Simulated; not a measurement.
# Hf2TiN3: further runs on a relaxed guess, part 2 of 3

This session takes a relaxed cell of Hf2TiN3 and sets out to compute bands, density of states and charges, tighten the relaxation and test it by its phonons.

DFT PBE, scalar-relativistic, plane waves, PAW. Earlier steps stand in the parts before.

## 4. A stricter relaxation, on the response runs' mesh and smearing

File input.yaml:

```yaml
crystal:
  lattice:
    - [3.0953762942, 2.89e-08, 0.0]
    - [-1.5476881721, 2.6806744906, 0.0]
    - [0.0, 0.0, 16.0501979]
  atoms:
    - { symbol: Hf, position: [0.6666666667, 0.3333333333, 0.086073] }
    - { symbol: Hf, position: [0.6666666667, 0.3333333333, 0.413927] }
    - { symbol: Hf, position: [0.3333333333, 0.6666666667, 0.913927] }
    - { symbol: Hf, position: [0.3333333333, 0.6666666667, 0.586073] }
    - { symbol: Ti, position: [0.6666666667, 0.3333333333, 0.75] }
    - { symbol: Ti, position: [0.3333333333, 0.6666666667, 0.25] }
    - { symbol: "N", position: [0.0, 0.0, 0.829241] }
    - { symbol: "N", position: [0.0, 0.0, 0.170759] }
    - { symbol: "N", position: [0.0, 0.0, 0.5] }
    - { symbol: "N", position: [0.0, 0.0, 0.0] }
    - { symbol: "N", position: [0.0, 0.0, 0.329241] }
    - { symbol: "N", position: [0.0, 0.0, 0.670759] }
basis:
  ecutwfc: 420
kpoints:
  mp_grid: { grid: [12, 12, 4] }
hamiltonian:
  xc: pbe
scf:
  occupations: { method: fermi_dirac, width: 0.15 }
output:
  forces: true
  stress: true
  eigenvalues: true
relax:
  adjacent_minimum: "off"
  f_tol: 0.001
  max_steps: 60
  cell: { stress_tol: 0.01 }
```

Started as:

```bash
$ dft run input.yaml --threads 4 --pin off --max-ram 8192MiB --backend cpu --events-out ev --progress --plain --runs-dir out
```

The log of the run:

```text
Warning: RAYON_NUM_THREADS=4 ignored (pool sized by the plan → 4); use --threads N
band count auto-derived: 97 (N_el = 158.0; filled up to band 79; 95 by the electrons, moments and atoms)
Engine: dft, x86_64-unknown-linux-gnu
Pseudopotentials: kind: paw
Pseudopotential: Hf, paw, valence charge 26, recommended cutoff 420 eV (normal), Hf.paw
Pseudopotential: Ti, paw, valence charge 12, recommended cutoff 420 eV (normal), Ti.paw
Pseudopotential: N, paw, valence charge 5, recommended cutoff 420 eV (normal), N.paw
Functional definition: PBE
  parameter kappa = 0.804
  parameter beta = 0.06672455060314922
  exchange = pbe_x(kappa = kappa, mu = beta*pi^2/3)
  correlation = pbe_c(beta = beta)
Crystal: 12 atoms, lattice volume = 133.180 Å³
Basis set: ecut = 420 eV, 2585 PW (Γ), exchange–correlation on 48×48×216 points (8 copies of the dense FFT grid, shifted against one another)
Bands: 97, of which v1, the nominal top of the filled ones, is band 79 counted from 1 (78 counted from 0)
Symmetry: 24 space group operations
Space group: P63/mmc (ITA 194), of the structure as read, at distance tolerance 5.1e-5 Å
k-points: 57 of 576
Non-local potential: Hf, projectors of the file, l = 0: 3, l = 1: 2, l = 2: 2, l = 3: 3
Non-local potential: Ti, projectors of the file, l = 0: 3, l = 1: 2, l = 2: 3, l = 3: 1
Non-local potential: N, projectors of the file, l = 0: 2, l = 1: 2, l = 2: 1
PAW form: soft (Blöchl's): semilocal exchange-correlation on the pseudo side does not see the compensation charge
PAW one-centre angular grid: Hf, 590 points (default); XC on 64 Gauss nodes
PAW one-centre angular grid: Ti, 590 points (default); XC on 64 Gauss nodes
PAW one-centre angular grid: N, 110 points (default); XC on 64 Gauss nodes
Initial density: superposition of atomic densities (neutral atoms: chi_scale 0, normalization atom), corrected by the library's trained network
Initial wavefunctions: pseudopotential atomic-orbital guess
Functional: x = pbe(κ = 0.804, μ = 0.2195149727645171), c = pbe(β = 0.06672455060314922)
SCF iter   1: F=—  HF=-70208.052176 eV  |F-HF|=—  |Δ(HF+E_count)|=         —  Δρ=7.73e-3  dr2=2.23e-1  ethr=1.77e-3  ⟨swp⟩=4.3  Hψ=17177  notcnv=0  defer=8
preconditioner: auto → Kerker (q_TF=auto, 2.807 Å⁻¹)  [metal: Δε(μ)=0.010 eV  Ē_g=17.807 eV  σ=0.150 eV  W_gap=0.02  n_scr=56 (ndim 8)  ℏωp=38.9 eV  f_vac=0.000  D(μ)=3.71/eV (n_scr^D=10)]
SCF iter   2: F=—  HF=-70208.039776 eV  |F-HF|=—  |Δ(HF+E_count)|=   1.24e-2  Δρ=4.00e-3  dr2=7.85e-2  ethr=1.41e-4  ⟨swp⟩=1.0  Hψ=6384  notcnv=0  defer=10
SCF iter   3: F=—  HF=-70208.034678 eV  |F-HF|=—  |Δ(HF+E_count)|=   5.10e-3  Δρ=7.18e-4  dr2=4.32e-3  ethr=4.97e-5  ⟨swp⟩=1.1  Hψ=5492  notcnv=0  defer=10
SCF iter   4: F=—  HF=-70208.034320 eV  |F-HF|=—  |Δ(HF+E_count)|=   3.58e-4  Δρ=3.20e-4  dr2=3.65e-4  ethr=2.73e-6  ⟨swp⟩=2.3  Hψ=7973  notcnv=0  defer=10
SCF iter   5: F=—  HF=-70208.034220 eV  |F-HF|=—  |Δ(HF+E_count)|=   9.97e-5  Δρ=2.10e-4  dr2=1.71e-4  ethr=2.31e-7  ⟨swp⟩=2.0  Hψ=9121  notcnv=0  defer=10
SCF iter   6: F=—  HF=-70208.034172 eV  |F-HF|=—  |Δ(HF+E_count)|=   4.81e-5  Δρ=7.69e-5  dr2=1.76e-5  ethr=1.08e-7  ⟨swp⟩=2.0  Hψ=8291  notcnv=0  defer=10
SCF iter   7: F=—  HF=-70208.034249 eV  |F-HF|=—  |Δ(HF+E_count)|=   7.71e-5  Δρ=2.66e-5  dr2=2.30e-6  ethr=1.11e-8  ⟨swp⟩=2.0  Hψ=9045  notcnv=0  defer=10
SCF iter   8: F=—  HF=-70208.034249 eV  |F-HF|=—  |Δ(HF+E_count)|=   3.89e-7  Δρ=7.98e-6  dr2=1.27e-7  ethr=1.45e-9  ⟨swp⟩=2.0  Hψ=6415  notcnv=0  defer=10
SCF iter   9: F=-70208.034249 eV  HF=-70208.034249 eV  |F-HF|=5.08e-9  |Δ(HF+E_count)|=   1.95e-8  Δρ=2.29e-6  dr2=7.47e-9  ethr=6.33e-11  ⟨swp⟩=7.2  Hψ=21008  notcnv=0
SCF 1 converged in 9 iterations: F = -70208.034249 eV  dr2 = 7.47e-9
relax step   1: F+E_penalty+E_count = -70208.03424892 eV  Δ(F+E_penalty+E_count) = +0.000e0 eV  max|allowed force component| = 1.404e-2 eV/Å  Δτ_max = 0.0000 Å  P = +0.188 GPa  Ω = 133.180 Å³  (9 SCF iters, dr2 threshold 1.00e-7 eV, accepted)
[... from here on, the SCF cycles and remarks between the steps are left out ...]
relax step   2: F+E_penalty+E_count = -70208.03314368 eV  Δ(F+E_penalty+E_count) = +1.105e-3 eV  max|allowed force component| = 4.092e-3 eV/Å  Δτ_max = 0.0005 Å  P = +0.029 GPa  Ω = 133.259 Å³  energy of the carried Pulay correction = -2.410e-4 eV  (6 SCF iters, dr2 threshold 7.15e-7 eV, rejected (line search))
relax step   3: F+E_penalty+E_count = -70208.03418229 eV  Δ(F+E_penalty+E_count) = +6.664e-5 eV  max|allowed force component| = 5.522e-3 eV/Å  Δτ_max = 0.0004 Å  P = -0.009 GPa  Ω = 133.281 Å³  energy of the carried Pulay correction = -3.077e-4 eV  (10 SCF iters, accepted)
relax step   4: F+E_penalty+E_count = -70208.03418979 eV  Δ(F+E_penalty+E_count) = -7.500e-6 eV  max|allowed force component| = 2.735e-3 eV/Å  Δτ_max = 0.0001 Å  P = -0.003 GPa  Ω = 133.280 Å³  energy of the carried Pulay correction = -3.025e-4 eV  (6 SCF iters, dr2 threshold 1.91e-9 eV, accepted)
relax step   5: F+E_penalty+E_count = -70208.03419209 eV  Δ(F+E_penalty+E_count) = -2.305e-6 eV  max|allowed force component| = 4.717e-4 eV/Å  Δτ_max = 0.0001 Å  P = -0.000 GPa  Ω = 133.279 Å³  energy of the carried Pulay correction = -3.010e-4 eV  (6 SCF iters, dr2 threshold 4.68e-10 eV, accepted)
relax step   6: F+E_penalty+E_count = -70208.03450932 eV  Δ(F+E_penalty+E_count) = -3.172e-4 eV  max|allowed force component| = 5.021e-4 eV/Å  Δτ_max = 0.0000 Å  P = +0.003 GPa  Ω = 133.279 Å³  stress off target by 1.32e-2 GPa  SCF on the basis re-selected at this cell (its energy is not comparable with the rows above)  (11 SCF iters)
relax step   7: F+E_penalty+E_count = -70208.03450823 eV  Δ(F+E_penalty+E_count) = +1.094e-6 eV  max|allowed force component| = 2.422e-5 eV/Å  Δτ_max = 0.0000 Å  P = +0.002 GPa  Ω = 133.279 Å³  energy of the carried Pulay correction = -1.278e-6 eV  (6 SCF iters, dr2 threshold 4.38e-10 eV, accepted)
relax step   8: F+E_penalty+E_count = -70208.03454114 eV  Δ(F+E_penalty+E_count) = -3.291e-5 eV  max|allowed force component| = 1.498e-5 eV/Å  Δτ_max = 0.0000 Å  P = +0.002 GPa  Ω = 133.279 Å³  stress off target by 2.49e-3 GPa  SCF on the basis re-selected at this cell (its energy is not comparable with the rows above)  (10 SCF iters)
basis re-selected at this cell: Δ(F+E_penalty+E_count) = -3.291e-5 eV, ΔP = -0.000 GPa vs the last step (what re-selecting the basis moved, of the pressure what is left beyond the Pulay correction that the steps carried, after the strain that the cell walked since its last selection, with what the two solves' SCF thresholds leave and, on support functions, any second-order correction that the steps lacked; it is no measure of the basis error at this ecutwfc). This SCF's stress stands 2.49e-3 GPa from its target on what of the cell is left free (relax.cell.stress_tol is 1.00e-2 GPa) and its largest allowed force component is 1.50e-5 eV/Å (relax.f_tol is 1.00e-3 eV/Å): within both
SCF converged after 10 iterations
Free energy (F): -70208.034541 eV
Harris-Foulkes:  -70208.034541 eV  (|F-HF|=2.91e-11)
Internal energy: -70207.761412 eV  (E = F + TS)
E sigma→0 (E₀):  -70207.897977 eV
Entropy (-TS):   -0.273129 eV (-22.761 meV/atom)
Fermi energy:    20.913699 eV
--- Per-component energies (eV) ---
  E_band       = 384.335551
  E_kinetic    = 3034.914199
  E_local      = -23269.747659  (includes V_loc(G=0)·N_el)
  E_nonlocal   = -4690.071138
  E_hartree    = 10925.545496
  E_xc         = -1764.993764
  E_vxc        = -1780.502648  (∫ρ·V_xc dr)
  E_paw        = -30567.436400  (= ΣΔE_a)
  E_vpaw       = 5238.651005  (= ΣTr[D̂ρ^β])
  E_aug_tail   = 0.000803  (compensation charges beyond the density's cutoff)
  E_ewald      = -23875.972950
  E_smearing   = -0.273129  (= −TS)
  E_closure    = 0.000000  (closes the sum)
  Σ components = -70208.034541   (vs F -70208.034541, Δ=0.00e0)
--- Forces (eV/Å), atoms counted from 1 ---
  atom   1  Hf     0.00000000     0.00000000    -0.00001498
  atom   2  Hf     0.00000000     0.00000000     0.00001498
  atom   3  Hf    -0.00000000    -0.00000000     0.00001498
  atom   4  Hf    -0.00000000    -0.00000000    -0.00001498
  atom   5  Ti     0.00000000    -0.00000000     0.00000000
  atom   6  Ti    -0.00000000     0.00000000    -0.00000000
  atom   7  N      0.00000000    -0.00000000    -0.00000941
  atom   8  N     -0.00000000     0.00000000     0.00000941
  atom   9  N      0.00000000    -0.00000000    -0.00000000
  atom  10  N      0.00000000     0.00000000     0.00000000
  atom  11  N     -0.00000000     0.00000000    -0.00000941
  atom  12  N      0.00000000    -0.00000000     0.00000941
  max |Σ_I F_I| component: 4.63e-17 eV/Å
--- Stress (GPa, compression-positive) ---
        0.002490      -0.000000      -0.000000
       -0.000000       0.002490       0.000000
       -0.000000       0.000000       0.000788
  P = ⅓ Tr σ = 0.0019 GPa (0.019 kbar)
--- Band table (eV; the first three rows and the last of 57) ---
  k-point 0: bands = ["-41.2960", "-41.2959", "-41.2750", "-41.2750", "-36.7912", "-36.7912", "-13.1646", "-13.1633", "-12.8641", "-12.8641", "-12.8641", "-12.8641", "-10.4472", "-10.4249", "-10.0391", "-10.0169", "-9.6622", "-9.6622", "-9.6621", "-9.6621", "-9.6379", "-9.6379", "-9.6379", "-9.6379", "4.0205", "4.4261", "4.7577", "5.8250", "5.9775", "6.7359", "8.7713", "8.7739", "8.7929", "8.7929", "8.7932", "8.7933", "8.7933", "8.8006", "8.8122", "8.8180", "8.8180", "8.8182", "8.8182", "8.8213", "8.8585", "8.8585", "8.8587", "8.8587", "8.8591", "8.8635", "8.8635", "8.8640", "8.8640", "8.8950", "8.9079", "8.9079", "8.9086", "8.9086", "12.6819", "13.8351", "14.2236", "16.5129", "16.5129", "16.6390", "16.6390", "16.7015", "16.7015", "16.7511", "16.9474", "17.2060", "17.2060", "17.2484", "17.2484", "17.7325", "17.7325", "19.5431", "20.2918", "21.3664", "21.3664", "21.5427", "21.9491", "21.9491", "22.0798", "22.0798", "22.2337", "22.2337", "22.3817", "22.3914", "22.9532", "22.9752", "23.0103", "23.0103", "23.2409", "23.3931", "23.6957", "23.6957", "24.2842"]
[... 3 lines left out ...]
--- Relaxed structure (6 steps of the walk, 5 accepted, 2 SCFs on fresh bases) ---
  F+E_penalty+E_count = -70208.03454114 eV   max|allowed force component| = 1.498e-5 eV/Å   (the final SCF, on the basis selected at the relaxed cell)
  cell:  # Å, volume = 133.2795 Å³
    - [3.09491570045321, 2.8879458966096362e-8, 2.1401755337251745e-33]
    - [-1.5474578752369499, 2.68027560472406, -1.8788643899659346e-33]
    - [1.1097274687169753e-32, -5.0442157668953424e-33, 16.06700822445766]
  atoms:
    - { symbol: Hf, position: [0.6666666666666666, 0.33333333333333326, 0.0860688770415974] }
    - { symbol: Hf, position: [0.6666666666666666, 0.33333333333333326, 0.4139311229584027] }
    - { symbol: Hf, position: [0.3333333333333332, 0.6666666666666665, 0.9139311229584026] }
    - { symbol: Hf, position: [0.3333333333333332, 0.6666666666666665, 0.5860688770415975] }
    - { symbol: Ti, position: [0.6666666666666666, 0.33333333333333326, 0.7500000000000001] }
    - { symbol: Ti, position: [0.3333333333333332, 0.6666666666666665, 0.25000000000000006] }
    - { symbol: N, position: [-8.330792723349181e-35, -6.04321013098262e-35, 0.8292848298874844] }
    - { symbol: N, position: [4.347497048332942e-35, 8.419332656442882e-36, 0.1707151701125156] }
    - { symbol: N, position: [1.650540342811112e-35, -1.9270918219228582e-35, 0.5000000000000001] }
    - { symbol: N, position: [-3.559468030829895e-36, -1.403222183644302e-35, -1.7591329247812922e-23] }
    - { symbol: N, position: [2.5419115039169532e-34, 1.4406411719262413e-35, 0.3292848298874845] }
    - { symbol: N, position: [-1.7552550831589222e-34, -8.737396631580677e-35, 0.6707151701125157] }
```

Wall time 93 s (4 threads of Intel Xeon Platinum 8375C at 2.90GHz (Ice Lake), shared host); peak memory 1 GiB.

The steps of the relaxation:

```
step  E - E(step 1) (eV/cell)  largest force component (eV/Å)  pressure (GPa)  volume (Å³)
   1                   0.0000                          0.0140            0.19       133.18
   2                   0.0011                          0.0041            0.03       133.26
   3                   0.0001                          0.0055           -0.01       133.28
   4                   0.0001                          0.0027            0.00       133.28
   5                   0.0001                          0.0005            0.00       133.28
   6                  -0.0003                          0.0005            0.00       133.28
   7                  -0.0003                          0.0000            0.00       133.28
   8                  -0.0003                          0.0000            0.00       133.28
```

Step 1 is the start. Steps 6, 8 each repeat the geometry before them on a plane-wave basis chosen anew, so the energy can jump there without any move. Step 2 was tried and not accepted.

|  | before | after | change |
| --- | --- | --- | --- |
| a (Å) | 3.095 | 3.095 | 0.0 % |
| b (Å) | 3.095 | 3.095 | 0.0 % |
| c (Å) | 16.050 | 16.067 | +0.1 % |
| volume (Å³/atom) | 11.10 | 11.11 | +0.1 % |
| shortest distance (Å) | 2.193 | 2.194 | 0.0 % |
| space group (0.01 Å) | P6_3/mmc | P6_3/mmc | same |

The run keeps the 24 symmetry operations of the start, so it could not have lowered the symmetry.

## 5. Changed: mp_grid.grid [15, 15, 5]

File input.yaml:

```yaml
crystal:
  lattice:
    - [3.0949157005, 2.89e-08, 0.0]
    - [-1.5474578752, 2.6802756047, 0.0]
    - [0.0, 0.0, 16.0670082245]
  atoms:
    - { symbol: Hf, position: [0.6666666667, 0.3333333333, 0.086068877] }
    - { symbol: Hf, position: [0.6666666667, 0.3333333333, 0.413931123] }
    - { symbol: Hf, position: [0.3333333333, 0.6666666667, 0.913931123] }
    - { symbol: Hf, position: [0.3333333333, 0.6666666667, 0.586068877] }
    - { symbol: Ti, position: [0.6666666667, 0.3333333333, 0.75] }
    - { symbol: Ti, position: [0.3333333333, 0.6666666667, 0.25] }
    - { symbol: "N", position: [0.0, 0.0, 0.8292848299] }
    - { symbol: "N", position: [0.0, 0.0, 0.1707151701] }
    - { symbol: "N", position: [0.0, 0.0, 0.5] }
    - { symbol: "N", position: [0.0, 0.0, 0.0] }
    - { symbol: "N", position: [0.0, 0.0, 0.3292848299] }
    - { symbol: "N", position: [0.0, 0.0, 0.6707151701] }
basis:
  ecutwfc: 420
kpoints:
  mp_grid: { grid: [15, 15, 5] }
hamiltonian:
  xc: pbe
scf:
  occupations: { method: fermi_dirac, width: 0.15 }
output:
  forces: true
  eigenvalues: true
  stress: true
```

Started as:

```bash
$ dft run input.yaml --threads 4 --pin off --max-ram 8192MiB --backend cpu --events-out ev --progress --plain --runs-dir out
```

The log of the run, shortened:

```text
Warning: RAYON_NUM_THREADS=4 ignored (pool sized by the plan → 4); use --threads N
band count auto-derived: 97 (N_el = 158.0; filled up to band 79; 95 by the electrons, moments and atoms)
[...]
Pseudopotentials: kind: paw
Pseudopotential: Hf, paw, valence charge 26, recommended cutoff 420 eV (normal), Hf.paw
Pseudopotential: Ti, paw, valence charge 12, recommended cutoff 420 eV (normal), Ti.paw
[...]
  atom   5  Ti     0.00000000    -0.00000000     0.00000000
  atom   6  Ti    -0.00000000     0.00000000    -0.00000000
  atom   7  N      0.00000000    -0.00000000    -0.00101339
  atom   8  N     -0.00000000     0.00000000     0.00101339
[...]
--- Stress (GPa, compression-positive) ---
        0.012293       0.000000       0.000000
        0.000000       0.012293       0.000000
        0.000000       0.000000      -0.030983
  P = ⅓ Tr σ = -0.0021 GPa (-0.021 kbar)
--- Band table (eV; the first three rows and the last of 81) ---
[...]
```

Wall time 14 s (4 threads of Intel Xeon Platinum 8375C at 2.90GHz (Ice Lake), shared host); peak memory 1.2 GiB.

| run | ending | energy change | pressure (GPa) | gap (eV) | force (eV/Å) | cycles | time |
| --- | --- | --- | --- | --- | --- | --- | --- |
| step 4 | converged | 0 | 0.0 | 0.00 | 0.00 | 64 | 93 s |
| variant | converged | 0.0 meV/atom | 0.0 | 0.00 | 0.00 | 9 | 14 s |

Changing the k-point mesh leaves the energy as it was (0.0 meV/atom).

[end of part 2 of 3]
